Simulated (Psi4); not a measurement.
# C2H7AlO (SMILES C[CH2][AlH][OH]) at wB97X-V/6-31G(d) (spherical functions)

Aim: the energy change on altering one bond length of C2H7AlO at wB97X-V/6-31G* (spherical functions), from 2 runs. 

The results are computed with Psi4 1.11.

1 further run of the same task is left out (set aside as unsound or not needed).

## (1) The structure to begin with

C2H7AlO has 11 atoms, charge 0, and is taken as a singlet. As SMILES, `C[CH2][AlH][OH]`. Geometry: relaxed at PBE0-D4/def2-TZVP. This is one conformer, not always the lowest.

Bond lengths: C1–C2 1.529 Å, C2–Al3 1.957 Å, Al3–O4 1.701 Å, C1–H5 1.094 Å, C1–H6 1.094 Å, C1–H7 1.094 Å, C2–H8 1.098 Å, C2–H9 1.098 Å, Al3–H10 1.582 Å, O4–H11 0.956 Å. Some angles: C1–C2–Al3 116.3°, C2–Al3–O4 121.1°, C1–C2–H8 110.2°, C1–C2–H9 110.2°, Al3–C2–H8 107.6°, Al3–C2–H9 107.6°, C2–C1–H5 111.7°, C2–C1–H6 112.3°, C2–C1–H7 111.7°, C2–Al3–H10 123.9°.

## (2) The energy at wB97X-V/6-31G(d) (spherical functions)

The input, job.inp:

```
memory 2200 MB

molecule m {
  0 1
  C
  C 1 R2
  Al 2 R3 1 A3
  O 3 R4 2 A4 1 D4
  H 1 R5 2 A5 3 D5
  H 1 R6 5 A6 2 D6
  H 1 R7 5 A7 6 D7
  H 2 R8 1 A8 7 D8
  H 2 R9 8 A9 1 D9
  H 3 R10 4 A10 2 D10
  H 4 R11 3 A11 10 D11

  R2 = 1.528512
  R3 = 1.957353
  A3 = 116.27953
  R4 = 1.700583
  A4 = 121.12693
  D4 = -0.38562
  R5 = 1.093905
  A5 = 111.69953
  D5 = 59.81954
  R6 = 1.094218
  A6 = 106.94593
  D6 = -123.22363
  R7 = 1.093836
  A7 = 106.92451
  D7 = -114.28607
  R8 = 1.098417
  A8 = 110.22515
  D8 = 177.34692
  R9 = 1.098413
  A9 = 104.14862
  D9 = 118.22173
  R10 = 1.582401
  A10 = 115.00439
  D10 = -179.94686
  R11 = 0.955872
  A11 = 123.08474
  D11 = -179.94909
  symmetry c1
  no_reorient
  no_com
}

set {
  basis                6-31G*
  puream               true
  e_convergence        1e-09
  d_convergence        1e-08
  scf_type             pk
  dft_radial_points    99
  dft_spherical_points 590
}

e_tot = energy("wb97x-v")
print_variables()
```

Run with:

```bash
$ psi4 -i job.inp -o job.out -n 1
```

job.out:

```text
[...]
  Running in c1 symmetry.
[...]
  Nuclear repulsion =  154.697817065879264
[...]
  Multiplicity = 1
[...]
  Nalpha       = 20
  Nbeta        = 20
[...]
    Number of basis functions: 74
[...]
   @RKS iter   1:  -397.74061142766328   -8.41485e-01   1.03758e-02 DIIS/ADIIS
[...]
   @RKS iter  11:  -398.00723300092687   -1.30171e-11   7.14137e-09 DIIS
[...]
    Orbital Energies [Eh]
    ---------------------
    Doubly Occupied:
       1A    -56.043197     2A    -19.203365     3A    -10.268588
       4A    -10.252818     5A     -4.228741     6A     -2.777563
       7A     -2.770809     8A     -2.768577     9A     -1.089503
      10A     -0.878748    11A     -0.732018    12A     -0.603249
      13A     -0.547161    14A     -0.532226    15A     -0.477767
      16A     -0.451969    17A     -0.447057    18A     -0.427291
      19A     -0.417187    20A     -0.357575
[...]
  @RKS Final Energy:  -398.00723300092687
   => Energetics <=
    Nuclear Repulsion Energy =            154.6978170658792635
    One-Electron Energy =                -855.4048725523210805
    Two-Electron Energy =                 331.5915368902869886
    DFT Exchange-Correlation Energy =     -29.0536380985386202
    Empirical Dispersion Energy =           0.0000000000000000
    VV10 Nonlocal Energy =                  0.1619236937666187
    Total Energy =                       -398.0072330009268740
[...]
 Multipole Moments:
 ------------------------------------------------------------------------------------
     Multipole            Electronic (a.u.)      Nuclear  (a.u.)        Total (a.u.)
 ------------------------------------------------------------------------------------
 L = 1.  Multiply by 2.5417464519 to convert [e a0] to [Debye]
 Dipole X            :         -0.0097871            0.0065288           -0.0032583
 Dipole Y            :         -5.1134487            5.6165833            0.5031346
 Dipole Z            :          3.6538478           -4.2435028           -0.5896550
 Magnitude           :                                                    0.7751439
[...]
```

It took 2.2 min on 1 thread of AMD EPYC 9R45 (Zen 5), shared host; peak memory 1.4 GiB.

## (3) The distorted shape at the same level

The input, c2h7alo.py:

```python
import psi4

psi4.set_memory(2200000000)
psi4.set_num_threads(1)
psi4.set_output_file('output.dat', False)

mol = psi4.geometry("""
0 1
C
C 1 1.9871
Al 2 1.957353 1 116.27952
O 3 1.700583 2 121.12693 1 -0.38562
H 1 1.093905 2 111.69953 3 59.81955
H 1 1.094218 5 106.94593 2 -123.22362
H 1 1.093836 5 106.92451 6 -114.28607
H 2 1.098417 3 107.59157 4 123.74166
H 2 1.098413 8 104.14862 3 -114.05817
H 3 1.582401 4 115.00439 2 -179.94686
H 4 0.955872 3 123.08474 10 -179.94909
units angstrom
symmetry c1
""")

psi4.set_options({
    'reference': 'rks',
    'puream': True,
    'e_convergence': 1e-09,
    'd_convergence': 1e-08,
    'scf_type': 'pk',
    'dft_radial_points': 99,
    'dft_spherical_points': 590,
})

e_tot, wfn = psi4.energy("wb97x-v/6-31G*", return_wfn=True)
print('E =', round(e_tot, 9))
```

Run with:

```bash
$ python c2h7alo.py
```

output.dat:

```text
[...]
  Running in c1 symmetry.
[...]
  Nuclear repulsion =  147.506351221950013
[...]
  Multiplicity = 1
[...]
  Nalpha       = 20
  Nbeta        = 20
[...]
    Number of basis functions: 74
[...]
   @RKS iter   1:  -397.71879709560994   -1.27888e+00   9.78981e-03 ADIIS/DIIS
[...]
   @RKS iter  11:  -397.95229207894494   -2.09184e-11   9.04291e-09 DIIS
[...]
    Orbital Energies [Eh]
    ---------------------
    Doubly Occupied:
       1A    -56.045532     2A    -19.200283     3A    -10.294672
       4A    -10.280145     5A     -4.230574     6A     -2.779440
       7A     -2.772728     8A     -2.770368     9A     -1.086409
      10A     -0.823907    11A     -0.759278    12A     -0.600789
      13A     -0.517584    14A     -0.508284    15A     -0.476820
      16A     -0.464747    17A     -0.437054    18A     -0.414423
      19A     -0.408093    20A     -0.362890
[...]
  @RKS Final Energy:  -397.95229207894494
   => Energetics <=
    Nuclear Repulsion Energy =            147.5063512219500126
    One-Electron Energy =                -841.0593713034676284
    Two-Electron Energy =                 324.3884523130923867
    DFT Exchange-Correlation Energy =     -28.9504224467099931
    Empirical Dispersion Energy =           0.0000000000000000
    VV10 Nonlocal Energy =                  0.1626981361902753
    Total Energy =                       -397.9522920789449358
[...]
 Multipole Moments:
 ------------------------------------------------------------------------------------
     Multipole            Electronic (a.u.)      Nuclear  (a.u.)        Total (a.u.)
 ------------------------------------------------------------------------------------
 L = 1.  Multiply by 2.5417464519 to convert [e a0] to [Debye]
 Dipole X            :         -0.0096975            0.0065288           -0.0031687
 Dipole Y            :         -5.1056201            5.6165836            0.5109635
 Dipole Z            :          4.4193474           -5.0083925           -0.5890451
 Magnitude           :                                                    0.7797871
[...]
```

The script printed:

```text
E = -397.952292079
```

Wall time 2.3 min (1 thread of AMD EPYC 9R45 (Zen 5), shared host); peak memory 1.4 GiB.

## (4) Summary of results

At wB97X-V/6-31G* (spherical functions):

| quantity | value |
| --- | --- |
| first shape: total energy | -398.00723 Eh |
| first shape: dipole moment | 1.97 D |
| first shape: HOMO energy | -9.73 eV |
| first shape: LUMO energy | 1.62 eV |
| first shape: HOMO–LUMO gap | 11.35 eV |
| distorted shape: total energy | -397.95229 Eh |
| distorted shape: dipole moment | 1.98 D |
| distorted shape: HOMO energy | -9.87 eV |
| distorted shape: LUMO energy | 1.67 eV |
| distorted shape: HOMO–LUMO gap | 11.54 eV |
| energy change with the C1–C2 bond stretched from 1.529 to 1.987 Å | 1.495 eV |

What this shows: With the C1–C2 bond stretched from 1.529 to 1.987 Å the energy rises by 1.50 eV (144 kJ/mol). The first shape isn't relaxed at this level, so the change isn't measured from a minimum.
